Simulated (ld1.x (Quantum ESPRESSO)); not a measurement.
# Cm: generating and testing a TM potential

Do these settings give a usable potential? It is generated, then checked for transferability, scattering, ghosts and hardness.

Method: ld1.x (Quantum ESPRESSO) 7.5, LDA (PZ), scalar-relativistic.

**1. Starting point**

The settings as typed:

| Quantity | Value |
| --- | --- |
| element | curium (Cm, Z = 96) |
| type | norm-conserving Troullier–Martins (Kleinman–Bylander form) |
| frozen core | [Xe] 4f14 5d10 |
| valence charge | 18 |
| reference configuration | 5f7 6s2 6p6 6d1 7s2 7p0 |
| partial waves | 6s (bound): rc 1.45 bohr; 6p (bound): rc 2.05 bohr; 6d (bound): rc 3.80 bohr; 5f (bound): rc 1.30 bohr |
| occupied shells without a wave | 7s |
| local potential | all-electron potential smoothed inside 3.50 bohr (lloc = -1) |
| core correction | not asked for |

The outer shells as boxes (Hund's rule for the drawing; the calculation is spin-unpolarised):

```
[Xe] core
4f [↑↓][↑↓][↑↓][↑↓][↑↓][↑↓][↑↓]
5d [↑↓][↑↓][↑↓][↑↓][↑↓]
5f [↑ ][↑ ][↑ ][↑ ][↑ ][↑ ][↑ ]
6s [↑↓]
6p [↑↓][↑↓][↑↓]
6d [↑ ][  ][  ][  ][  ]
7s [↑↓]
7p [  ][  ][  ]
```

The nodes and maxima of the atom's own shells, from an earlier all-electron run, set the scale for the radii.

All-electron outer shells of the reference configuration (LDA (PZ), scalar-relativistic, ld1.x):

```json
{"shell": "5p", "level (eV)": "-247.42", "outermost node (bohr)": "0.38", "outermost maximum (bohr)": "0.65"}
{"shell": "5d", "level (eV)": "-121.03", "outermost node (bohr)": "0.40", "outermost maximum (bohr)": "0.73"}
{"shell": "6s", "level (eV)": "-56.28", "outermost node (bohr)": "0.71", "outermost maximum (bohr)": "1.23"}
{"shell": "6p", "level (eV)": "-26.10", "outermost node (bohr)": "0.82", "outermost maximum (bohr)": "1.49"}
{"shell": "5f", "level (eV)": "-6.92", "outermost node (bohr)": "0.40", "outermost maximum (bohr)": "0.91"}
{"shell": "7s", "level (eV)": "-4.71", "outermost node (bohr)": "1.60", "outermost maximum (bohr)": "3.23"}
{"shell": "6d", "level (eV)": "-2.18", "outermost node (bohr)": "0.98", "outermost maximum (bohr)": "2.25"}
{"shell": "7p", "level (eV)": "-1.18", "outermost node (bohr)": "2.06", "outermost maximum (bohr)": "4.76"}
```

**2. Generating the potential**

Contents of Cm.in:

```
 &input
   title='Cm', zed=96., rel=1, dft='PZ', iswitch=3,
   config='[Rn] 5f7 6d1 7s2 7p0',
   nld=4, rlderiv=4.10, eminld=-6.0, emaxld=5.0, deld=0.02
 /
 &inputp
   pseudotype=2, tm=.true., lloc=-1, rcloc=3.50,
   nlcc=.false.,
   file_pseudopw='Cm.UPF', file_wfcaegen='ae.wfc', file_wfcncgen='nc.wfc', file_beta='beta', file_chi='chi'
 /
4
6S  1  0   2.00   0.00  1.45  1.45  0.0
6P  2  1   6.00   0.00  2.05  2.05  0.0
6D  3  2   1.00   0.00  3.80  3.80  0.0
5F  4  3   7.00   0.00  1.30  1.30  0.0
 &test
   configts(1)='5f7 6s2 6p6 6d1 7s2 7p0'
 /
```

On the command line:

```bash
ld1.x < Cm.in > Cm.out
```

Output in Cm.out (without the banner and most projector matrices):

```text
     Program LD1 v.7.5
     --------------------------- All-electron run ----------------------------

     Cm
     scalar relativistic calculation

     atomic number is 96.00
     dft =PZ   lsd =0 sic =0 latt =0  beta=0.20 tr2=1.0E-14
     Exchange-correlation= PZ
                           (   1   1   0   0   0   0   0)
     mesh =1295 r(mesh) = 100.54967 a.u. xmin = -7.00 dx = 0.01250
     1 Ry =  13.60569312 eV, c = 137.03599908

     n l     nl                  e(Ry)          e(Ha)          e(eV)
     1 0     1S 1( 2.00)     -9473.3320     -4736.6660   -128891.2485
     2 0     2S 1( 2.00)     -1800.9682      -900.4841    -24503.4205
     2 1     2P 1( 6.00)     -1471.4568      -735.7284    -20020.1894
     3 0     3S 1( 2.00)      -461.1014      -230.5507     -6273.6037
     3 1     3P 1( 6.00)      -370.6581      -185.3291     -5043.0610
     4 0     4S 1( 2.00)      -120.5533       -60.2767     -1640.2112
     4 1     4P 1( 6.00)       -91.0864       -45.5432     -1239.2941
     3 2     3D 1(10.00)      -297.6779      -148.8389     -4050.1138
     5 0     5S 1( 2.00)       -27.5225       -13.7613      -374.4630
     5 1     5P 1( 6.00)       -18.1852        -9.0926      -247.4218
     4 2     4D 1(10.00)       -63.3572       -31.6786      -862.0185
     6 0     6S 1( 2.00)        -4.1362        -2.0681       -56.2756
     5 2     5D 1(10.00)        -8.8954        -4.4477      -121.0281
     4 3     4F 1(14.00)       -34.5929       -17.2965      -470.6605
     6 1     6P 1( 6.00)        -1.9182        -0.9591       -26.0987
     5 3     5F 1( 7.00)        -0.5085        -0.2542        -6.9180
     6 2     6D 1( 1.00)        -0.1603        -0.0801        -2.1803
     7 0     7S 1( 2.00)        -0.3462        -0.1731        -4.7106
     7 1     7P 1( 0.00)        -0.0870        -0.0435        -1.1835

     final scf error:  4.8E-15 reached in  37 iterations

     Etot =  -62420.767142 Ry,  -31210.383571 Ha, -849277.802243 eV

     Ekin =   74968.298155 Ry,   37484.149077 Ha, 1019995.658647 eV
     Encl = -159461.817523 Ry,  -79730.908761 Ha,-2169588.554048 eV
     Eh   =   23062.554226 Ry,   11531.277113 Ha,  313782.035438 eV
     Exc  =    -989.802001 Ry,    -494.901001 Ha,  -13466.942280 eV

     normalization and overlap integrals

     s(1S/1S) =  1.000000  <r> =   0.0128  <r2> =    0.0002  r(max) =   0.0075
     s(2S/2S) =  1.000000  <r> =   0.0537  <r2> =    0.0034  r(max) =   0.0450
     s(2P/2P) =  1.000000  <r> =   0.0507  <r2> =    0.0032  r(max) =   0.0392
     s(3S/3S) =  1.000000  <r> =   0.1386  <r2> =    0.0220  r(max) =   0.1285
     s(3P/3P) =  1.000000  <r> =   0.1439  <r2> =    0.0241  r(max) =   0.1318
     s(4S/4S) =  1.000000  <r> =   0.2988  <r2> =    0.1007  r(max) =   0.2860
     s(4P/4P) =  1.000000  <r> =   0.3240  <r2> =    0.1191  r(max) =   0.3082
     s(3D/3D) =  1.000000  <r> =   0.1312  <r2> =    0.0201  r(max) =   0.1079
     s(5S/5S) =  1.000000  <r> =   0.6123  <r2> =    0.4191  r(max) =   0.5831
     s(5P/5P) =  1.000000  <r> =   0.6921  <r2> =    0.5375  r(max) =   0.6526
     s(4D/4D) =  1.000000  <r> =   0.3353  <r2> =    0.1292  r(max) =   0.3082
     s(6S/6S) =  1.000000  <r> =   1.3421  <r2> =    2.0131  r(max) =   1.2345
     s(5D/5D) =  1.000000  <r> =   0.8044  <r2> =    0.7346  r(max) =   0.7303
     s(4F/4F) =  1.000000  <r> =   0.3276  <r2> =    0.1250  r(max) =   0.2653
     s(6P/6P) =  1.000000  <r> =   1.6829  <r2> =    3.1950  r(max) =   1.4891
     s(5F/5F) =  1.000000  <r> =   1.2318  <r2> =    1.8805  r(max) =   0.9145
     s(6D/6D) =  1.000000  <r> =   3.1701  <r2> =   12.2565  r(max) =   2.2494
     s(7S/7S) =  1.000000  <r> =   3.7907  <r2> =   16.2886  r(max) =   3.2322
     s(7P/7P) =  1.000000  <r> =   5.8255  <r2> =   39.0976  r(max) =   4.7619

     ------------------------ End of All-electron run ------------------------

     --------------------- Generating NC pseudopotential ---------------------

      Generating local potential from pseudized AE potential:
      Matching radius rcloc =   3.5000

      Local pseudo, rcloc= 3.528 Estimated cut-off energy=     1.97 Ry

      Wfc   6S  rcut= 1.434  Using Troullier-Martins method

      Wfc   6P  rcut= 2.035  Using Troullier-Martins method

      Wfc   6D  rcut= 3.802  Using Troullier-Martins method

      Wfc   5F  rcut= 1.298  Using Troullier-Martins method

     ------------------- End of pseudopotential generation -------------------

     [... the all-electron block is printed once more ...]


     Computing logarithmic derivative in   4.12440

       Warning: n=4, l=3 expected 0 nodes, found 1
       Setting wfc to zero for this iteration
       (This warning will only be printed once per wavefunction)

       Warning: n=1, l=0 expected 0 nodes, found 1
       Setting wfc to zero for this iteration
       (This warning will only be printed once per wavefunction)

       Warning: n=2, l=1 expected 0 nodes, found 1
       Setting wfc to zero for this iteration
       (This warning will only be printed once per wavefunction)

     Computing logarithmic derivative in   4.12440
     Computing the partial wave expansion
     R is outside the sphere for l=    0 j= 0.00
     R is outside the sphere for l=    1 j= 0.00
     R is outside the sphere for l=    2 j= 0.00
     R is outside the sphere for l=    3 j= 0.00

     ---------------------- Testing the pseudopotential ----------------------

     Cm
     scalar relativistic calculation

     atomic number is 96.00   valence charge is 18.00
     dft =PZ   lsd =0 sic =0 latt =0  beta=0.20 tr2=1.0E-14
     mesh =1295 r(mesh) = 100.54967 xmin = -7.00 dx = 0.01250

     n l     nl             e AE (Ry)        e PS (Ry)    De AE-PS (Ry)
     4 3     5F   1( 7.00)       -0.50846       -0.50843       -0.00003
     1 0     6S   1( 2.00)       -4.13618       -4.13622        0.00004
     2 1     6P   1( 6.00)       -1.91822       -1.91822        0.00001
     3 2     6D   1( 1.00)       -0.16025       -0.16025        0.00000
     2 0     7S   1( 2.00)       -0.34622       -0.29235       -0.05387  !
     3 1     7P   1( 0.00)       -0.08698       -0.07989       -0.00709  !

     eps = 2.6E-15  iter = 27

     Etot =  -62420.767142 Ry,  -31210.383571 Ha, -849277.802243 eV
     Etotps =  -189.274954 Ry,     -94.637477 Ha,   -2575.216934 eV

     Ekin =     123.728201 Ry,      61.864101 Ha,    1683.407939 eV
     Encl =    -356.436123 Ry,    -178.218062 Ha,   -4849.560510 eV
     Ehrt =     171.209247 Ry,      85.604624 Ha,    2329.420478 eV
     Ecxc =     -19.356015 Ry,      -9.678007 Ha,    -263.351997 eV
     Epseu=    -108.420264 Ry,     -54.210132 Ha,   -1475.132844 eV

     ---------------------- End of pseudopotential test ----------------------
```

Wall time 4 s (1 thread, shared host). This counts the later configuration tests of the new file too.

Partial waves on a coarse radial grid (AE all-electron, PS pseudo):

```tsv
r (bohr)	6p AE	6p PS
0.190	0.1745	0.0239
0.380	-0.0651	0.0953
0.570	-0.4836	0.2127
0.760	-0.1530	0.3712
0.950	0.3489	0.5552
1.140	0.7073	0.7324
1.330	0.8794	0.8581
1.520	0.9120	0.8994
1.710	0.8612	0.8590
1.900	0.7690	0.7690
2.090	0.6624	0.6624
2.280	0.5566	0.5566
2.470	0.4597	0.4597
2.660	0.3749	0.3749
2.850	0.3028	0.3028
3.040	0.2429	0.2429
3.230	0.1937	0.1937
3.420	0.1538	0.1538
3.610	0.1217	0.1217
3.800	0.0959	0.0959
3.990	0.0755	0.0755
4.180	0.0592	0.0592
4.370	0.0464	0.0464
4.560	0.0363	0.0363
4.750	0.0283	0.0283
4.940	0.0221	0.0221
```

[end of part 1 of 2]
